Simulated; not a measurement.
# H on a two-dimensional sheet of ZrS₂ of the 1T type: a line through a two-coordinate scan

One line of a two-coordinate grid on H on a two-dimensional sheet of ZrS₂ of the 1T type (3 atoms of substrate and one adsorbate in a 1 × 1 cell): height of H4 above the plane of S2 is varied, at position of H4 along the long diagonal of the hexagonal surface cell, from above S2 = 2.11 Å.

Method: DFT PBE+D3(BJ), scalar-relativistic, plane waves, PAW.

25 further runs of the same task are left out: 25 set aside as unsound or not needed. Runs told in other sessions of the task aren't counted.

## (1) The structure to begin with

The structure is trigonal, space group P3m1 (No. 156). Conventional cell: a = 3.649 Å, b = 3.649 Å, c = 19.917 Å, α = 90.00°, β = 90.00°, γ = 120.00°. Around Zr (site symmetry 3m) lie 3 H at 2.40 Å and 6 S at 2.56 Å. Around S (site symmetry 3m) lie 3 H at 2.13 Å and 3 Zr at 2.56 Å. Around S (site symmetry 3m) lie 3 Zr at 2.56 Å and 1 H at 2.62 Å. H (site symmetry 3m) is surrounded by 3 S at 2.13 Å and 3 Zr at 2.40 Å.

Coordinates:

```cif
data_structure
_symmetry_space_group_name_H-M 'P 1'
_symmetry_Int_Tables_number 1
_cell_length_a 3.6492
_cell_length_b 3.6492
_cell_length_c 19.9173
_cell_angle_alpha 90.000
_cell_angle_beta 90.000
_cell_angle_gamma 120.000
_cell_volume 229.70
loop_
_atom_site_label
_atom_site_type_symbol
_atom_site_fract_x
_atom_site_fract_y
_atom_site_fract_z
_atom_site_occupancy
Zr1 Zr 0.00000 0.00000 0.27407 1
S1 S 0.33333 0.66667 0.34730 1
S2 S 0.66667 0.33333 0.20083 1
H1 H 0.66667 0.33333 0.33224 1
```

This is the geometry of the first run shown, built on a cell relaxed beforehand with the same method.

## (2) What is varied

Atoms count from 1 in the order of the input.

H is moved along a line over the surface and along the normal, above a rigid substrate.

First coordinate, position of H4 along the long diagonal of the hexagonal surface cell, from above S2: 9 values from 0.00 to 5.62 Å, periodic. Second coordinate, height of H4 above the plane of S2: 8 values from −0.30 to 3.11 Å.

Nothing else is relaxed. Points are written as (first, second).

## (3) Grid point (2.11 Å, −0.30 Å)

The cell repeats along c, and a dipole correction in the vacuum removes the field between the copies.

File input.yaml:

```yaml
crystal:
  lattice:
    - [3.6492442636, 0.0, 0.0]
    - [-1.8246221318, 3.1603382369, 0.0]
    - [0.0, 0.0, 19.9173085211]
  atoms:
    - { symbol: Zr, position: [0.0, 0.0, 0.2740658586] }
    - { symbol: S, position: [0.3333333333, 0.6666666667, 0.3473013692] }
    - { symbol: S, position: [0.6666666667, 0.3333333333, 0.2008303479] }
    - { symbol: H, position: [0.6666666667, 0.3333333333, 0.3322390932], spin: 1.0 }
basis:
  ecutwfc: 420
kpoints:
  mp_grid: { grid: [9, 9, 1] }
hamiltonian:
  xc: pbe
  pseudopotentials: { kind: paw, paw: { folder: soft_1 } }
  dispersion: d3bj
scf:
  occupations: { method: gaussian, width: 0.05 }
output:
  forces: true
  eigenvalues: true
  populations: true
magnetization:
  spin_polarized: true
efield:
  axis: 3
  dipole_correction: true
  ramp_width: 0.04
```

Run with:

```console
$ dft run input.yaml --threads 1 --pin off --max-ram 3072MiB --backend cpu --events-out ev --progress --plain --runs-dir out
```

Output (excerpt; [...] marks lines left out):

```text
Warning: RAYON_NUM_THREADS=1 ignored (pool sized by the plan → 1); use --threads N
[...]
Pseudopotentials: kind: paw
Pseudopotential: Zr, paw, valence charge 12, recommended cutoff 420 eV (normal), <dir>
Pseudopotential: S, paw, valence charge 6, recommended cutoff 420 eV (normal), <dir>
Pseudopotential: H, paw, valence charge 1, recommended cutoff 420 eV (normal), <dir>
Functional definition: PBE
[...]
Crystal: 4 atoms, lattice volume = 229.703 Å³
Basis set: ecut = 420 eV, 4399 PW (Γ), exchange–correlation on 50×50×270 points (8 copies of the dense FFT grid, shifted against one another)
Bands: 17, of which v1, the nominal top of the filled ones, is band 13 counted from 1 (12 counted from 0)
Symmetry: 6 space group operations
k-points: 12 of 81 (time reversal used)
[...]
Starting moments: Σ|m| = 1 μB on 1 of 4 sites
[...]
SCF iter   1: F=—  HF=-6007.724153 eV  |F-HF|=—  |Δ(HF+E_count)|=         —  Δρ=1.41e-2 (↑1.41e-2 ↓1.32e-2)  dr2=2.32e0  dr2_m=7.92e-2  M=0.631 μB ∫|m|=0.641 μB  β_m=0.30  ethr=3.10e-3  p=-0.000 e·Å  D=-1.52e-6 V/Å  ΔV_dip=0.00 eV  dr2_dipole=3.17e-2  V_vac-E_F(+/−)=6.44/6.44 eV  [...]
spin=Collinear: LDOS preconditioning applied to the charge; magnetization (m = ρ↑ − ρ↓) channel mixes plain (no charge-response kernel on spin).
[...]
spin-set hold released at iteration 9 (site moments contracting): the magnetisation degrees of freedom join the quasi-Newton model from the next iteration; the mixer history was flushed
[...]
SCF converged after 21 iterations
Magnetization: 0.2344 μB (12.6172 up, 12.3828 down)
Absolute magnetization: 0.2349 μB (∫|ρ↑−ρ↓|, with the PAW one-centre terms)
Spin contamination: 0.0003 ħ² per cell (⟨S²⟩ above its minimum at these occupations)
Per-site moments (μB) at R_I (Å): [(0.03197418674973313, 0.99184372756895), (0.03878004690668149, 0.877859175087087), (0.030863556163983504, 1.0570522224344179), (0.04513301439758834, 0.877859175087087)]
Free energy (F): -6007.522920 eV
[...]
E sigma→0 (E₀):  -6007.520728 eV
Entropy (-TS):   -0.004384 eV (-1.096 meV/atom)
Fermi energy:    -1.317652 eV
Dipole field:    D = 0.028667 V/Å  (p = 0.036391 e·Å, saw-weighted, corrected)
Work function:   Φ+ = 5.0795 eV   Φ− = 5.6504 eV
Levels:          The Fermi level and band energies are counted from a zero that moves with the ramp; work functions are not
[...]
--- Forces (eV/Å), atoms counted from 1 ---
  atom   1  Zr    -0.00000000     0.00000000    -0.71126440
  atom   2  S      0.00000000     0.00000000     1.56005627
  atom   3  S     -0.00000000     0.00000000    -0.44841953
  atom   4  H     -0.00000000     0.00000000    -0.40037037
[...]
--- Band table (eV; the first three rows and the last of 24) ---
  k-point 0 ↑: bands = ["-50.9049", "-28.9795", "-28.8673", "-28.8673", "-15.5139", "-13.7685", "-6.4746", "-5.1952", "-5.1952", "-3.5396", "-2.5730", "-2.5730", "-2.4878", "-0.8008", "-0.8008", "0.3472", "2.8168"]
[...]
--- Löwdin populations: 4 sites ---
  site symbol       q [e]    m [muB]
     0     Zr     11.3654     0.0699
     1      S      6.2127     0.0636
     2      S      6.2740     0.0453
     3      H      0.9682     0.0471
  spilling = 0.007187 (of n_electrons = 25.000000)
```

It took 18 s on 1 thread of Intel Xeon Platinum 8488C (Sapphire Rapids), shared host; peak memory 0.48 GiB.

This gives work function 5.08 eV (top face), 5.65 eV (bottom face); dipole along +c 0.036 e·Å per cell.

## (4) Point (2.11 Å, 0.15 Å)

Edit input.yaml of step 3 so:

```diff
@@ -9,3 +9,3 @@
     - { symbol: S, position: [0.6666666667, 0.3333333333, 0.2008303479] }
-    - { symbol: H, position: [0.6666666667, 0.3333333333, 0.3322390932], spin: 1.0 }
+    - { symbol: H, position: [0.6666666667, 0.3333333333, 0.3548325073], spin: 1.0 }
 basis:
```

Run with:

```console
$ dft run input.yaml --threads 1 --pin off --max-ram 3072MiB --backend cpu --events-out ev --progress --plain --runs-dir out
```

Output (excerpt; [...] marks lines left out):

```text
Warning: RAYON_NUM_THREADS=1 ignored (pool sized by the plan → 1); use --threads N
[...]
[... 5 set-up lines as earlier in the session ...]
[...]
Crystal: 4 atoms, lattice volume = 229.703 Å³
Basis set: ecut = 420 eV, 4399 PW (Γ), exchange–correlation on 50×50×270 points (8 copies of the dense FFT grid, shifted against one another)
Bands: 17, of which v1, the nominal top of the filled ones, is band 13 counted from 1 (12 counted from 0)
[... 1 set-up line as earlier in the session ...]
k-points: 12 of 81 (time reversal used)
[...]
Starting moments: Σ|m| = 1 μB on 1 of 4 sites
[...]
Fermi energy:    -0.922168 eV
Dipole field:    D = 0.037216 V/Å  (p = 0.047242 e·Å, saw-weighted, corrected)
Work function:   Φ+ = 4.5890 eV   Φ− = 5.3302 eV
Levels:          The Fermi level and band energies are counted from a zero that moves with the ramp; work functions are not
[...]
--- Forces (eV/Å), atoms counted from 1 ---
  atom   1  Zr    -0.00000000     0.00000000    -1.04694731
  atom   2  S      0.00000000    -0.00000000     2.10657943
  atom   3  S      0.00000000     0.00000000    -0.03681777
  atom   4  H     -0.00000000    -0.00000000    -1.02281583
[...]
--- Band table (eV; the first three rows and the last of 24) ---
  k-point 0 ↑: bands = ["-50.8243", "-28.8884", "-28.7859", "-28.7859", "-15.3932", "-13.6834", "-6.2549", "-5.0829", "-5.0829", "-3.6447", "-2.4936", "-2.4936", "-1.8886", "-0.6148", "-0.6148", "0.4395", "2.8428"]
[...]
--- Löwdin populations: 4 sites ---
  site symbol       q [e]    m [muB]
     0     Zr     11.3576     0.0599
     1      S      6.2447     0.0199
     2      S      6.2822     0.0128
     3      H      0.9303     0.0079
  spilling = 0.007413 (of n_electrons = 25.000000)
```

Run time: 19 s. Hardware: 1 thread of Intel Xeon Platinum 8488C (Sapphire Rapids), shared host; peak memory 0.49 GiB.

This gives work function 4.59 eV (top face), 5.33 eV (bottom face); dipole along +c 0.047 e·Å per cell.

## (5) Point (2.11 Å, 0.61 Å)

Edit input.yaml of step 4 so:

```diff
@@ -9,3 +9,3 @@
     - { symbol: S, position: [0.6666666667, 0.3333333333, 0.2008303479] }
-    - { symbol: H, position: [0.6666666667, 0.3333333333, 0.3548325073], spin: 1.0 }
+    - { symbol: H, position: [0.6666666667, 0.3333333333, 0.3779279973], spin: 1.0 }
 basis:
```

Run with:

```console
$ dft run input.yaml --threads 1 --pin off --max-ram 3072MiB --backend cpu --events-out ev --progress --plain --runs-dir out
```

Output (excerpt; [...] marks lines left out):

```text
Warning: RAYON_NUM_THREADS=1 ignored (pool sized by the plan → 1); use --threads N
[...]
[... 5 set-up lines as earlier in the session ...]
[...]
Crystal: 4 atoms, lattice volume = 229.703 Å³
Basis set: ecut = 420 eV, 4399 PW (Γ), exchange–correlation on 50×50×270 points (8 copies of the dense FFT grid, shifted against one another)
Bands: 17, of which v1, the nominal top of the filled ones, is band 13 counted from 1 (12 counted from 0)
[... 1 set-up line as earlier in the session ...]
k-points: 12 of 81 (time reversal used)
[...]
Starting moments: Σ|m| = 1 μB on 1 of 4 sites
[...]
Fermi energy:    -1.005045 eV
Dipole field:    D = 0.015637 V/Å  (p = 0.019850 e·Å, saw-weighted, corrected)
Work function:   Φ+ = 4.9060 eV   Φ− = 5.2175 eV
Levels:          The Fermi level and band energies are counted from a zero that moves with the ramp; work functions are not
[...]
--- Forces (eV/Å), atoms counted from 1 ---
  atom   1  Zr    -0.00000000     0.00000000    -1.35104048
  atom   2  S      0.00000000    -0.00000000     1.02322612
  atom   3  S      0.00000000     0.00000000     0.21176689
  atom   4  H      0.00000000    -0.00000000     0.11602852
[...]
--- Band table (eV; the first three rows and the last of 24) ---
  k-point 0 ↑: bands = ["-50.9450", "-29.0413", "-28.8949", "-28.8949", "-15.2255", "-13.7903", "-6.5597", "-5.0723", "-5.0723", "-4.0125", "-2.5127", "-2.5127", "-1.3385", "-0.6489", "-0.6489", "0.2146", "2.7636"]
[...]
--- Löwdin populations: 4 sites ---
  site symbol       q [e]    m [muB]
     0     Zr     11.2943     0.2302
     1      S      6.2501     0.0434
     2      S      6.2854    -0.0104
     3      H      1.0009     0.5373
  spilling = 0.006772 (of n_electrons = 25.000000)
```

Run time: 13 s. Hardware: 1 thread of Intel Xeon Platinum 8488C (Sapphire Rapids), shared host; peak memory 0.48 GiB.

Read from this run: work function 4.91 eV (top face), 5.22 eV (bottom face); dipole along +c 0.020 e·Å per cell.

[end of part 1 of 2]
